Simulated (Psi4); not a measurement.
# U-revPBE/def2-SVP (core potential) run of CIF2 (SMILES F[C](F)I), part 2 of 2

Psi4 1.11.

## Step 3: The distorted shape

File cf2i.xyz:

```xyz
4
CF2I
F      1.450903    -0.338335     1.053395
C      0.186803    -0.521935     0.747295
F     -0.013397    -1.778135     0.419895
I     -0.850600     1.309900    -1.018500
```

File run.py:

```python
import psi4

psi4.set_memory('1600 MB')
psi4.set_num_threads(1)
psi4.core.set_output_file('output.dat', False)

with open('cf2i.xyz') as f:
    atoms = ''.join(f.readlines()[2:])
molecule = psi4.geometry('0 2\n' + atoms + 'symmetry c1\nno_reorient\nno_com')

psi4.set_options({
    'basis': 'def2-SVP',
    'reference': 'uks',
    'puream': True,
    'e_convergence': 1e-09,
    'd_convergence': 1e-08,
    'scf_type': 'pk',
    'dft_radial_points': 99,
    'dft_spherical_points': 590,
    'maxiter': 200,
})

e_tot, wfn = psi4.gradient('revpbe', molecule=molecule, return_wfn=True)
psi4.oeprop(wfn, 'LOWDIN_CHARGES', 'QUADRUPOLE', 'MULLIKEN_CHARGES')
print('gradient / Eh bohr^-1')
print(e_tot.np.round(6))
print(f'energy = {wfn.energy():.10f} Eh')
```

Command:

```bash
$ python run.py
```

output.dat:

```text
gradient() will perform analytic gradient computation.

   => Loading Basis Set <=

    Name: DEF2-SVP
    Role: ORBITAL
    Keyword: BASIS

    !!!  WARNING: ECP capability is in beta. Please check occupations closely.  !!!

         ---------------------------------------------------------
                                   SCF
                              UKS Reference
                        1 Threads,   1525 MiB Core
         ---------------------------------------------------------

  ==> Geometry <==

    Molecular point group: c1
    Full point group: C1

    Geometry (in Angstrom), charge = 0, multiplicity = 2:

       Center              X                  Y                   Z               Mass
    ------------   -----------------  -----------------  -----------------  -----------------
         F            1.450903000000    -0.338335000000     1.053395000000    18.998403162730
         C            0.186803000000    -0.521935000000     0.747295000000    12.000000000000
         F           -0.013397000000    -1.778135000000     0.419895000000    18.998403162730
         I           -0.850600000000     1.309900000000    -1.018500000000   126.904471900000

  Running in c1 symmetry.

  Rotational constants: A =      0.36919  B =      0.03155  C =      0.02924 [cm^-1]
  Rotational constants: A =  11067.94827  B =    945.69994  C =    876.66219 [MHz]
  Nuclear repulsion =  160.225167931262206

  Charge       = 0
  Multiplicity = 2
  Electrons    = 49
  Nalpha       = 25
  Nbeta        = 24

  ==> Algorithm <==

  SCF Algorithm Type is PK.
  DIIS enabled.
  MOM disabled.
  Fractional occupation disabled.
  Guess Type is SAD.
  Energy threshold   = 1.00e-09
  Density threshold  = 1.00e-08
  Integral threshold = 1.00e-12

  ==> Primary Basis <==

  Basis Set: DEF2-SVP
    Blend: DEF2-SVP
    Number of shells: 28
    Number of basis functions: 68
    Number of Cartesian functions: 73
    Spherical Harmonics?: true
    Max angular momentum: 2

  Core potential: DEF2-SVP
    Number of shells: 4
    Number of ECP primitives: 29
    Number of ECP core electrons: 28
    Max angular momentum: 3

  ==> DFT Potential <==

   => LibXC <=

    Version 7.1.2

   => Composite Functional: REVPBE <=

    revPBE GGA Exchange-Correlation Functional

    Deriv               =              1
    GGA                 =           TRUE
    Meta                =          FALSE

    Exchange Hybrid     =          FALSE
    MP2 Hybrid          =          FALSE

   => Exchange Functionals <=

    1.0000   XC_GGA_X_PBE_R

   => Correlation Functionals <=

    1.0000     XC_GGA_C_PBE

   => LibXC Density Thresholds  <==

    XC_GGA_C_PBE:  1.00E-12
    XC_GGA_X_PBE_R:  1.00E-15

   => Molecular Quadrature <=

    Radial Scheme          =       TREUTLER
    Pruning Scheme         =           NONE
    Nuclear Scheme         =       TREUTLER

    Blocking Scheme        =         OCTREE
    BS radius alpha        =              1
    Pruning alpha          =              1
    Radial Points          =             99
    Spherical Points       =            590
    Total Points           =         219286
    Total Blocks           =           1659
    Max Points             =            256
    Max Functions          =             66
    Weights Tolerance      =       1.00E-15

  ==> Integral Setup <==

  Using in-core PK algorithm.
   Calculation information:
      Number of atoms:                   4
      Number of AO shells:              28
      Number of primitives:             59
      Number of atomic orbitals:        73
      Number of basis functions:        68

      Integral cutoff                 1.00e-12
      Number of threads:                 1

  Performing in-core PK
  Using 5506062 doubles for integral storage.
  We computed 69751 shell quartets total.
  Whereas there are 82621 unique shell quartets.

  ==> DiskJK: Disk-Based J/K Matrices <==

    J tasked:                  Yes
    K tasked:                   No
    wK tasked:                  No
    Memory [MiB]:              810
    Schwarz Cutoff:          1E-12

  Cached 100.0% of DFT collocation blocks in 0.326 [GiB].

  Minimum eigenvalue in the overlap matrix is 2.8268376098E-02.
  Reciprocal condition number of the overlap matrix is 8.4023691598E-03.
    Using symmetric orthogonalization.

  ==> Pre-Iterations <==

  SCF Guess: Superposition of Atomic Densities via on-the-fly atomic UHF (no occupation information).

   -------------------------
    Irrep   Nso     Nmo
   -------------------------
     A         68      68
   -------------------------
    Total      68      68
   -------------------------

  ==> Iterations <==

                        Total Energy        Delta E     RMS |[F,P]|

   @UKS iter SAD:  -532.19969788366097   -5.32200e+02   0.00000e+00
   @UKS iter   1:  -534.83677164619041   -2.63707e+00   9.27436e-03 DIIS/ADIIS
   @UKS iter   2:  -528.45781774020600    6.37895e+00   4.06937e-02 DIIS/ADIIS
   @UKS iter   3:  -534.32816836333075   -5.87035e+00   1.37759e-02 DIIS/ADIIS
   @UKS iter   4:  -535.14686511518403   -8.18697e-01   3.03345e-03 DIIS/ADIIS
   @UKS iter   5:  -535.15781086135337   -1.09457e-02   2.53282e-03 DIIS/ADIIS
   @UKS iter   6:  -535.17770720779038   -1.98963e-02   9.61799e-04 DIIS/ADIIS
   @UKS iter   7:  -535.18008714752045   -2.37994e-03   4.11485e-04 DIIS/ADIIS
   @UKS iter   8:  -535.18072220262604   -6.35055e-04   1.12272e-04 DIIS/ADIIS
   @UKS iter   9:  -535.18075193636935   -2.97337e-05   8.39880e-05 DIIS
   @UKS iter  10:  -535.18076484237122   -1.29060e-05   4.14416e-05 DIIS
   @UKS iter  11:  -535.18077096635920   -6.12399e-06   1.00261e-05 DIIS
   @UKS iter  12:  -535.18077141665822   -4.50299e-07   2.33549e-06 DIIS
   @UKS iter  13:  -535.18077143443804   -1.77798e-08   6.07718e-07 DIIS
   @UKS iter  14:  -535.18077143573896   -1.30092e-09   1.11848e-07 DIIS
   @UKS iter  15:  -535.18077143578432   -4.53610e-11   3.25478e-08 DIIS
   @UKS iter  16:  -535.18077143578728   -2.95586e-12   1.05456e-08 DIIS
   @UKS iter  17:  -535.18077143578785   -5.68434e-13   3.17092e-09 DIIS
  Energy and wave function converged.

  ==> Post-Iterations <==

   Electrons on quadrature grid:
      Nalpha   =   24.9999998659 ; deviation = -1.341e-07
      Nbeta    =   23.9999998812 ; deviation = -1.188e-07
      Ntotal   =   48.9999997471 ; deviation = -2.529e-07

   @Spin Contamination Metric:   1.450235101E-02
   @S^2 Expected:                7.500000000E-01
   @S^2 Observed:                7.645023510E-01
   @S   Expected:                5.000000000E-01
   @S   Observed:                5.000000000E-01

    Orbital Energies [Eh]
    ---------------------

    Alpha Occupied:

       1A    -24.373607     2A    -24.373599     3A    -10.138723
       4A     -6.608965     5A     -4.680573     6A     -4.663630
       7A     -4.662514     8A     -1.815230     9A     -1.810965
      10A     -1.810079    11A     -1.796271    12A     -1.796257
      13A     -1.230538    14A     -1.166522    15A     -0.652941
      16A     -0.622529    17A     -0.563459    18A     -0.512579
      19A     -0.500682    20A     -0.437385    21A     -0.412589
      22A     -0.328705    23A     -0.237421    24A     -0.232339
      25A     -0.229548

    Alpha Virtual:

      26A     -0.141969    27A      0.093460    28A      0.102163
      29A      0.234522    30A      0.302845    31A      0.313891
      32A      0.321871    33A      0.335784    34A      0.373714
      35A      0.376040    36A      0.392234    37A      0.392313
      38A      0.448644    39A      0.483404    40A      0.503467
      41A      0.702204    42A      0.983741    43A      1.007325
      44A      1.036758    45A      1.063689    46A      1.196562
      47A      1.241210    48A      1.488460    49A      1.511508
      50A      1.551384    51A      1.584983    52A      1.609263
      53A      1.811055    54A      1.960121    55A      2.867974
      56A      2.872806    57A      2.881634    58A      2.894339
      59A      2.932608    60A      3.119403    61A      3.181460
      62A      3.345133    63A      3.611473    64A      3.685311
      65A     18.445285    66A     18.448929    67A     18.529056
      68A     55.726449

    Beta Occupied:

       1A    -24.372068     2A    -24.372060     3A    -10.131249
       4A     -6.607400     5A     -4.677412     6A     -4.662874
       7A     -4.661823     8A     -1.811005     9A     -1.807690
      10A     -1.806889    11A     -1.795616    12A     -1.795600
      13A     -1.226940    14A     -1.163185    15A     -0.646358
      16A     -0.608813    17A     -0.558590    18A     -0.506043
      19A     -0.491433    20A     -0.434049    21A     -0.410567
      22A     -0.308411    23A     -0.228148    24A     -0.225628

    Beta Virtual:

      25A     -0.187580    26A     -0.123148    27A      0.106497
      28A      0.111451    29A      0.242126    30A      0.310840
      31A      0.333630    32A      0.349378    33A      0.351051
      34A      0.382434    35A      0.382630    36A      0.397537
      37A      0.397647    38A      0.459210    39A      0.503092
      40A      0.513211    41A      0.712438    42A      0.986200
      43A      1.010581    44A      1.039547    45A      1.070216
      46A      1.203372    47A      1.243187    48A      1.501281
      49A      1.528737    50A      1.581379    51A      1.587431
      52A      1.617893    53A      1.834345    54A      1.977045
      55A      2.870132    56A      2.875783    57A      2.883813
      58A      2.897397    59A      2.936620    60A      3.124582
      61A      3.189042    62A      3.350083    63A      3.617115
      64A      3.690413    65A     18.447544    66A     18.450414
      67A     18.536095    68A     55.728204

    Final Occupation by Irrep:
              A
    DOCC [    24 ]
    SOCC [     1 ]
    NA   [    25 ]
    NB   [    24 ]

  @UKS Final Energy:  -535.18077143578785

   => Energetics <=

    Nuclear Repulsion Energy =            160.2251679312622059
    One-Electron Energy =               -1165.5096609457830255
    Two-Electron Energy =                 518.4635980435170950
    DFT Exchange-Correlation Energy =     -48.3598764647840937
    Empirical Dispersion Energy =           0.0000000000000000
    VV10 Nonlocal Energy =                  0.0000000000000000
    Total Energy =                       -535.1807714357878467

  UHF NO Occupations:
  HONO-2 :   23  A 1.9998638
  HONO-1 :   24  A 1.9930069
  HONO-0 :   25  A 1.0000000
  LUNO+0 :   26  A 0.0069931
  LUNO+1 :   27  A 0.0001362
  LUNO+2 :   28  A 0.0000593
  LUNO+3 :   29  A 0.0000387

Computation Completed

Properties will be evaluated at   0.000000,   0.000000,   0.000000 [a0]

Properties computed using the SCF density matrix

 Multipole Moments:

 ------------------------------------------------------------------------------------
     Multipole            Electronic (a.u.)      Nuclear  (a.u.)        Total (a.u.)
 ------------------------------------------------------------------------------------

 L = 1.  Multiply by 2.5417464519 to convert [e a0] to [Debye]
 Dipole X            :         13.9640479          -13.6185532            0.3454947
 Dipole Y            :        -20.4767559           19.9699832           -0.5067727
 Dipole Z            :         14.9401835          -14.5870227            0.3531608
 Magnitude           :                                                    0.7077483

 ------------------------------------------------------------------------------------

	total time  =          9 seconds =       0.15 minutes

         ------------------------------------------------------------
                                   SCF GRAD
         ------------------------------------------------------------

  ==> Geometry <==

    Molecular point group: c1
    Full point group: C1

    Geometry (in Angstrom), charge = 0, multiplicity = 2:

       Center              X                  Y                   Z               Mass
    ------------   -----------------  -----------------  -----------------  -----------------
         F            1.450903000000    -0.338335000000     1.053395000000    18.998403162730
         C            0.186803000000    -0.521935000000     0.747295000000    12.000000000000
         F           -0.013397000000    -1.778135000000     0.419895000000    18.998403162730
         I           -0.850600000000     1.309900000000    -1.018500000000   126.904471900000

  Nuclear repulsion =  160.225167931262206

  ==> Basis Set <==

  Basis Set: DEF2-SVP
    Blend: DEF2-SVP
    Number of shells: 28
    Number of basis functions: 68
    Number of Cartesian functions: 73
    Spherical Harmonics?: true
    Max angular momentum: 2

  Core potential: DEF2-SVP
    Number of shells: 4
    Number of ECP primitives: 29
    Number of ECP core electrons: 28
    Max angular momentum: 3

  ==> DirectJKGrad: Integral-Direct SCF Gradients <==

    Gradient:                    1
    J tasked:                  Yes
    K tasked:                   No
    wK tasked:                  No
    Integrals threads:           1
    Schwarz Cutoff:          1E-12

  ==> DFT Potential <==

   => LibXC <=

    Version 7.1.2

   => Composite Functional: REVPBE <=

    revPBE GGA Exchange-Correlation Functional

    Deriv               =              1
    GGA                 =           TRUE
    Meta                =          FALSE

    Exchange Hybrid     =          FALSE
    MP2 Hybrid          =          FALSE

   => Exchange Functionals <=

    1.0000   XC_GGA_X_PBE_R

   => Correlation Functionals <=

    1.0000     XC_GGA_C_PBE

   => LibXC Density Thresholds  <==

    XC_GGA_C_PBE:  1.00E-12
    XC_GGA_X_PBE_R:  1.00E-15

   => Molecular Quadrature <=

    Radial Scheme          =       TREUTLER
    Pruning Scheme         =           NONE
    Nuclear Scheme         =       TREUTLER

    Blocking Scheme        =         OCTREE
    BS radius alpha        =              1
    Pruning alpha          =              1
    Radial Points          =             99
    Spherical Points       =            590
    Total Points           =         219286
    Total Blocks           =           1659
    Max Points             =            256
    Max Functions          =             66
    Weights Tolerance      =       1.00E-15

  -Total Gradient:
     Atom            X                  Y                   Z
    ------   -----------------  -----------------  -----------------
       1        0.005735605502     0.002723924981     0.003563090671
       2        0.006992838240    -0.011931484446     0.010929931016
       3       -0.003507056069    -0.006354201327    -0.000434439077
       4       -0.009227389571     0.015573246605    -0.014070801889

	total time  =          1 seconds =       0.02 minutes

Properties will be evaluated at   0.000000,   0.000000,   0.000000 [a0]
OEProp: No title given, name of density matrix used for the following properties is 'SCF alpha density'

 Multipole Moments:

 ------------------------------------------------------------------------------------
     Multipole            Electronic (a.u.)      Nuclear  (a.u.)        Total (a.u.)
 ------------------------------------------------------------------------------------

 L = 1.  Multiply by 2.5417464519 to convert [e a0] to [Debye]
 Dipole X            :         13.9640479          -13.6185532            0.3454947
 Dipole Y            :        -20.4767559           19.9699832           -0.5067727
 Dipole Z            :         14.9401835          -14.5870227            0.3531608
 Magnitude           :                                                    0.7077483

 L = 2.  Multiply by 1.3450342976 to convert [e a0^2] to [Debye ang]
 Quadrupole XX       :       -164.7112196          133.0045671          -31.7066525
 Quadrupole XY       :        116.1609005         -116.5725689           -0.4116684
 Quadrupole XZ       :       -128.8610735          129.2751247            0.4140511
 Quadrupole YY       :       -295.3313078          264.3179305          -31.0133773
 Quadrupole YZ       :        161.7896343         -162.9149729           -1.1253386
 Quadrupole ZZ       :       -176.2404169          145.9059622          -30.3344547
 Traceless XX        :         47.3830952          -48.0715862           -0.6884910
 Traceless YY        :        -83.2369930           83.2417773            0.0047842
 Traceless ZZ        :         35.8538979          -35.1701911            0.6837068

 ------------------------------------------------------------------------------------
  Mulliken Charges: (a.u.)
   Center  Symbol    Alpha    Beta     Spin     Total
       1     F     4.54447  4.51286  0.03161 -0.05734
       2     C     3.09376  2.68901  0.40475  0.21723
       3     F     4.54446  4.51286  0.03161 -0.05732
       4     I    12.81731 12.28527  0.53204 -0.10258

   Total alpha = 25.00000, Total beta = 24.00000, Total charge =  0.00000

  Lowdin Charges: (a.u.)
   Center  Symbol    Alpha    Beta     Spin     Total
       1     F     4.50207  4.45862  0.04345  0.03931
       2     C     3.19641  2.79184  0.40457  0.01174
       3     F     4.50206  4.45861  0.04344  0.03933
       4     I    12.79946 12.29092  0.50854 -0.09038

  Total alpha = 25.00000, Total beta = 24.00000, Total charge = -0.00000
```

On the terminal:

```text
gradient / Eh bohr^-1
[[ 0.005736  0.002724  0.003563]
 [ 0.006993 -0.011931  0.01093 ]
 [-0.003507 -0.006354 -0.000434]
 [-0.009227  0.015573 -0.014071]]
energy = -535.1807714358 Eh
```

It took 11 s on 1 thread of Intel Xeon 6975P-C (Granite Rapids), shared host; peak memory 0.6 GiB.

## Step 4: Summary of results

This closing draws on all 2 parts.

Level: U-revPBE/def2-SVP (core potential).

| quantity | value |
| --- | --- |
| first shape: total energy | -535.19993 Eh |
| first shape: dipole moment | 0.28 D |
| first shape: HOMO energy (highest over α and β) | -5.20 eV |
| first shape: LUMO energy (lowest over α and β) | -3.40 eV |
| first shape: ⟨S²⟩ | 0.752 |
| first shape: largest force on an atom | 0.950 eV/Å |
| distorted shape: total energy | -535.18077 Eh |
| distorted shape: dipole moment | 1.80 D |
| distorted shape: HOMO energy (highest over α and β) | -6.14 eV |
| distorted shape: LUMO energy (lowest over α and β) | -5.10 eV |
| distorted shape: ⟨S²⟩ | 0.765 |
| distorted shape: largest force on an atom | 1.179 eV/Å |
| energy change with the C2–I4 bond stretched from 2.114 to 2.748 Å | 0.521 eV |

What this shows: With the C2–I4 bond stretched from 2.114 to 2.748 Å the energy rises by 0.52 eV (12.0 kcal/mol). The first shape isn't relaxed at this level, so the change isn't measured from a minimum. The largest force (first shape) is 0.95 eV/Å: the shape isn't a stationary point for this species at this level. Mulliken charges (distorted shape) run from -0.10 on I4 to +0.22 on C2.
